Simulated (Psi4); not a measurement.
**TPSSh/def2-TZVP run of CH3BeBr (BeMeBr)**

What is the energy change on altering one bond length of CH3BeBr (BeMeBr) at TPSSh/def2-TZVP? 

The results are computed with Psi4 1.11.

2 further runs of the same task are left out: 1 that didn't finish, 1 set aside as unsound or not needed.

## Step 1: The molecule

The species is CH3BeBr (6 atoms), meant as a singlet with charge 0. SMILES: `[CH3][Be][Br]`. The shape comes from GFN2-xTB, which is rough for such elements, and wasn't checked as a minimum.

Bond lengths: Be1–C2 1.717 Å, Be1–Br6 1.950 Å, C2–H3 1.089 Å, C2–H4 1.089 Å, C2–H5 1.090 Å. Angles: C2–Be1–Br6 179.0°, Be1–C2–H3 114.6°, Be1–C2–H4 114.0°, Be1–C2–H5 113.9°, H3–C2–H4 104.4°, H3–C2–H5 104.4°, H4–C2–H5 104.4°.

## Step 2: Energy and gradient at TPSSh/def2-TZVP

ch3bebr.xyz reads:

```xyz
6
CH3BeBr
Be    -0.013420     0.012430    -1.042630
C      0.002000     0.001730     0.674450
H     -0.429140     0.888700     1.136390
H      0.998810    -0.072660     1.107770
H     -0.548460    -0.828670     1.116440
Br    -0.009770    -0.001530    -2.992410
```

calc.py reads:

```python
import psi4

psi4.set_memory(1600000000)
psi4.set_num_threads(1)
psi4.core.set_output_file('run.log', False)

with open('ch3bebr.xyz') as f:
    atoms = ''.join(f.readlines()[2:])
mol = psi4.geometry('0 1\n' + atoms + 'symmetry c1\nno_reorient\nno_com')

psi4.set_options(dict(puream=True, e_convergence=1e-09, d_convergence=1e-08, scf_type='pk', dft_radial_points=99, dft_spherical_points=590))

energy_value, wavefunction = psi4.gradient('tpssh/def2-TZVP', return_wfn=True)
psi4.oeprop(wavefunction, 'WIBERG_LOWDIN_INDICES', 'QUADRUPOLE', 'DIPOLE', title='TPSSH')
print('gradient / Eh bohr^-1')
print(energy_value.np.round(6))
print(f'energy = {wavefunction.energy():.10f} Eh')
for k, v in sorted(psi4.core.scalar_variables().items()):
    print(f'{k:45s} {v:18.10f}')
```

The run is started by

```bash
$ python calc.py
```

run.log:

```text
[...]
  Running in c1 symmetry.
[...]
  Nuclear repulsion =  101.161996116020532
[...]
  Multiplicity = 1
[...]
  Nalpha       = 24
  Nbeta        = 24
[...]
    Number of basis functions: 116
[...]
   @RKS iter   1: -2628.12968879002483   -1.25381e+00   1.52568e-02 DIIS/ADIIS
[...]
   @RKS iter  11: -2628.82480899596067   -5.00222e-12   4.19393e-09 DIIS
[...]
    Orbital Energies [Eh]
    ---------------------
    Doubly Occupied:
       1A   -482.549999     2A    -62.265117     3A    -56.049681
       4A    -56.048734     5A    -56.048734     6A    -10.083078
       7A     -8.612514     8A     -6.428894     9A     -6.425615
      10A     -6.425613    11A     -4.012052    12A     -2.553741
      13A     -2.552459    14A     -2.552458    15A     -2.549852
      16A     -2.549851    17A     -0.748274    18A     -0.661868
      19A     -0.372897    20A     -0.372791    21A     -0.365541
      22A     -0.303065    23A     -0.299575    24A     -0.299569
[...]
  @RKS Final Energy: -2628.82480899596067
   => Energetics <=
    Nuclear Repulsion Energy =            101.1619961160205321
    One-Electron Energy =               -3856.1218536970109199
    Two-Electron Energy =                1216.9770832156852975
    DFT Exchange-Correlation Energy =     -90.8420346306556610
    Empirical Dispersion Energy =           0.0000000000000000
    VV10 Nonlocal Energy =                  0.0000000000000000
    Total Energy =                      -2628.8248089959606659
[...]
  -Total Gradient:
     Atom            X                  Y                   Z
    ------   -----------------  -----------------  -----------------
       1       -0.000365479661     0.000246106600    -0.019277605537
       2        0.000263802944     0.000291476931     0.005336839342
       3        0.003100133225    -0.006356901209     0.002380014935
       4       -0.006797808808     0.000461779407     0.002499028112
       5        0.003680800440     0.005456979918     0.002505160018
       6        0.000115456045    -0.000095388052     0.006571939944
[...]
 Multipole Moments:
 ------------------------------------------------------------------------------------
     Multipole            Electronic (a.u.)      Nuclear  (a.u.)        Total (a.u.)
 ------------------------------------------------------------------------------------
 L = 1.  Multiply by 2.5417464519 to convert [e a0] to [Debye]
 Dipole X            :          0.6786986           -0.6848745           -0.0061759
 Dipole Y            :          0.0197724           -0.0114895            0.0082828
 Dipole Z            :        192.1692889         -191.8026097            0.3666792
 Magnitude           :                                                    0.3668247
 L = 2.  Multiply by 1.3450342976 to convert [e a0^2] to [Debye ang]
 Quadrupole XX       :        -28.0907126            5.3090170          -22.7816957
 Quadrupole XY       :         -0.0020746            0.0014956           -0.0005790
[...]
```

The script printed:

```text
gradient / Eh bohr^-1
[[-3.6500e-04  2.4600e-04 -1.9278e-02]
 [ 2.6400e-04  2.9100e-04  5.3370e-03]
 [ 3.1000e-03 -6.3570e-03  2.3800e-03]
 [-6.7980e-03  4.6200e-04  2.4990e-03]
 [ 3.6810e-03  5.4570e-03  2.5050e-03]
 [ 1.1500e-04 -9.5000e-05  6.5720e-03]]
energy = -2628.8248089960 Eh
CURRENT ENERGY                                  -2628.8248089960
CURRENT REFERENCE ENERGY                        -2628.8248089960
DD SOLVATION ENERGY                                 0.0000000000
DFT FUNCTIONAL TOTAL ENERGY                     -2628.8248089960
DFT TOTAL ENERGY                                -2628.8248089960
DFT VV10 ENERGY                                     0.0000000000
DFT XC ENERGY                                     -90.8420346307
GRID ELECTRONS ALPHA                               23.9999999685
GRID ELECTRONS BETA                                23.9999999685
GRID ELECTRONS TOTAL                               47.9999999370
NUCLEAR REPULSION ENERGY                          101.1619961160
ONE-ELECTRON ENERGY                             -3856.1218536970
PCM POLARIZATION ENERGY                             0.0000000000
PE ENERGY                                           0.0000000000
SCF ITERATION ENERGY                            -2628.8248089960
SCF ITERATIONS                                     11.0000000000
SCF TOTAL ENERGY                                -2628.8248089960
TWO-ELECTRON ENERGY                              1216.9770832157
XC GRID RADIAL POINTS                              99.0000000000
XC GRID SPHERICAL POINTS                          590.0000000000
XC GRID TOTAL POINTS                           335669.0000000000
```

Run time: 34 s. Hardware: 1 thread of Intel Xeon 6975P-C (Granite Rapids), shared host; peak memory 0.73 GiB.

## Step 3: The distorted shape, same level

ch3bebr.json reads:

```json
{
  "schema_name": "qcschema_input",
  "schema_version": 1,
  "molecule": {
    "schema_name": "qcschema_molecule",
    "schema_version": 2,
    "symbols": ["Be", "C", "H", "H", "H", "Br"],
    "geometry": [0.09686169, -0.22795388, -2.10123939, 0.12600127, -0.24817395, 1.14357154, -0.81095707, 1.67939961, 2.14746587, 2.00969917, -0.38875068, 1.96242767, -0.91421737, -1.81740253, 1.97881159, 0.10375919, -0.25433446, -5.78578959],
    "molecular_charge": 0,
    "molecular_multiplicity": 1,
    "fix_symmetry": "c1"
  },
  "driver": "gradient",
  "model": {
    "method": "tpssh",
    "basis": "def2-TZVP"
  },
  "keywords": {
    "puream": true,
    "e_convergence": 1e-09,
    "d_convergence": 1e-08,
    "scf_type": "pk",
    "dft_radial_points": 99,
    "dft_spherical_points": 590,
    "scf_properties": ["DIPOLE", "MULLIKEN_CHARGES", "LOWDIN_CHARGES"]
  }
}
```

The run is started by

```bash
$ psi4 --qcschema ch3bebr.json -n 1 --memory 1600MB
```

stdout, shortened:

```text
[...]
  Running in c1 symmetry.
[...]
  Nuclear repulsion =  100.589569750100310
[...]
  Multiplicity = 1
[...]
  Nalpha       = 24
  Nbeta        = 24
[...]
    Number of basis functions: 116
[...]
   @RKS iter   1: -2628.12360052932809   -1.28206e+00   1.51946e-02 ADIIS/DIIS
[...]
   @RKS iter  11: -2628.81428929298045   -1.50067e-11   8.47465e-09 DIIS
[...]
  @RKS Final Energy: -2628.81428929298045
   => Energetics <=
    Nuclear Repulsion Energy =            100.5895697501003099
    One-Electron Energy =               -3854.9857510837236987
    Two-Electron Energy =                1216.3770654005229517
    DFT Exchange-Correlation Energy =     -90.7951733598801241
    Empirical Dispersion Energy =           0.0000000000000000
    VV10 Nonlocal Energy =                  0.0000000000000000
    Total Energy =                      -2628.8142892929804475
[...]
 Multipole Moments:
 ------------------------------------------------------------------------------------
     Multipole            Electronic (a.u.)      Nuclear  (a.u.)        Total (a.u.)
 ------------------------------------------------------------------------------------
 L = 1.  Multiply by 2.5417464519 to convert [e a0] to [Debye]
 Dipole X            :          0.0175898           -0.0037769            0.0138129
 Dipole Y            :         -0.1553025            0.1224166           -0.0328859
 Dipole Z            :        -14.1494951           14.4942976            0.3448024
 Magnitude           :                                                    0.3466425
[...]
  Mulliken Charges: (a.u.)
   Center  Symbol    Alpha    Beta     Spin     Total
       1    BE     1.85562  1.85562  0.00000  0.28877
       2     C     3.23334  3.23334  0.00000 -0.46669
       3     H     0.44821  0.44821  0.00000  0.10359
[...]
  -Total Gradient:
     Atom            X                  Y                   Z
    ------   -----------------  -----------------  -----------------
       1        0.000593221892    -0.001720417595    -0.019795121310
       2        0.023827657606    -0.048167166557    -0.018576196130
       3       -0.024047109913     0.049481157426     0.029875536492
       4       -0.005423840838    -0.002298312126     0.001030161092
       5        0.004997130370     0.002670923747     0.001040265565
       6        0.000051217333     0.000034985722     0.006441263472
[...]
```

The result, in JSON:

```text
{
 "driver": "gradient",
 "model": {
  "method": "tpssh",
  "basis": "def2-TZVP"
 },
 "success": true,
 "return_result": [0.0005932218915633703, -0.0017204175951911985, -0.019795121309982358, 0.023827657606138777, -0.0481671665568106, -0.01857619613010808, -0.024047109913344557, 0.049481157425990185, 0.029875536492499452, -0.005423840837647326, -0.0022983121258105966, 0.0010301610919539461, 0.004997130370290731, 0.0026709237466765456, 0.0010402655653981574, 5.121733297612154e-05, 3.4985722463875906e-05, 0.006441263471671954],
 "properties": {
  "calcinfo_nbasis": 116,
  "calcinfo_nmo": 116,
  "calcinfo_nalpha": 24,
  "calcinfo_nbeta": 24,
  "calcinfo_natom": 6,
  "nuclear_repulsion_energy": 100.58956975010031,
  "return_energy": -2628.8142892929804,
  "return_gradient": [0.0005932218915633703, -0.0017204175951911985, -0.019795121309982358, 0.023827657606138777, -0.0481671665568106, -0.01857619613010808, -0.024047109913344557, 0.049481157425990185, 0.029875536492499452, -0.005423840837647326, -0.0022983121258105966, 0.0010301610919539461, 0.004997130370290731, 0.0026709237466765456, 0.0010402655653981574, 5.121733297612154e-05, 3.4985722463875906e-05, 0.006441263471671954],
  "scf_one_electron_energy": -3854.9857510837237,
  "scf_two_electron_energy": 1216.377065400523,
  "scf_xc_energy": -90.79517335988012,
  "scf_dipole_moment": [0.013812934678314188, -0.03288589104980846, 0.34480242937201666],
  "scf_total_energy": -2628.8142892929804,
  "scf_total_gradient": [0.0005932218915633703, -0.0017204175951911985, -0.019795121309982358, 0.023827657606138777, -0.0481671665568106, -0.01857619613010808, -0.024047109913344557, 0.049481157425990185, 0.029875536492499452, -0.005423840837647326, -0.0022983121258105966, 0.0010301610919539461, 0.004997130370290731, 0.0026709237466765456, 0.0010402655653981574, 5.121733297612154e-05, 3.4985722463875906e-05, 0.006441263471671954],
  "scf_iterations": 11
 }
}
```

It took 34 s on 1 thread of Intel Xeon 6975P-C (Granite Rapids), shared host; peak memory 0.72 GiB.

## Step 4: What came out

Level: TPSSh/def2-TZVP.

| quantity | value |
| --- | --- |
| first shape: total energy | -2628.82481 Eh |
| first shape: dipole moment | 0.93 D |
| first shape: HOMO energy | -8.15 eV |
| first shape: LUMO energy | -0.40 eV |
| first shape: HOMO–LUMO gap | 7.75 eV |
| first shape: largest force on an atom | 0.992 eV/Å |
| distorted shape: total energy | -2628.81429 Eh |
| distorted shape: dipole moment | 0.88 D |
| distorted shape: HOMO energy | -8.15 eV |
| distorted shape: LUMO energy | -0.51 eV |
| distorted shape: HOMO–LUMO gap | 7.64 eV |
| distorted shape: largest force on an atom | 3.219 eV/Å |
| energy change with the C2–H3 bond stretched from 1.089 to 1.252 Å | 0.286 eV |

What this shows: With the C2–H3 bond stretched from 1.089 to 1.252 Å the energy rises by 0.29 eV (27.6 kJ/mol). The first shape isn't relaxed at this level, so the change isn't measured from a minimum. The largest force (first shape) is 0.99 eV/Å: the shape isn't a stationary point for this species at this level. Mulliken charges (distorted shape) run from -0.47 on C2 to +0.29 on Be1; they depend strongly on the basis.
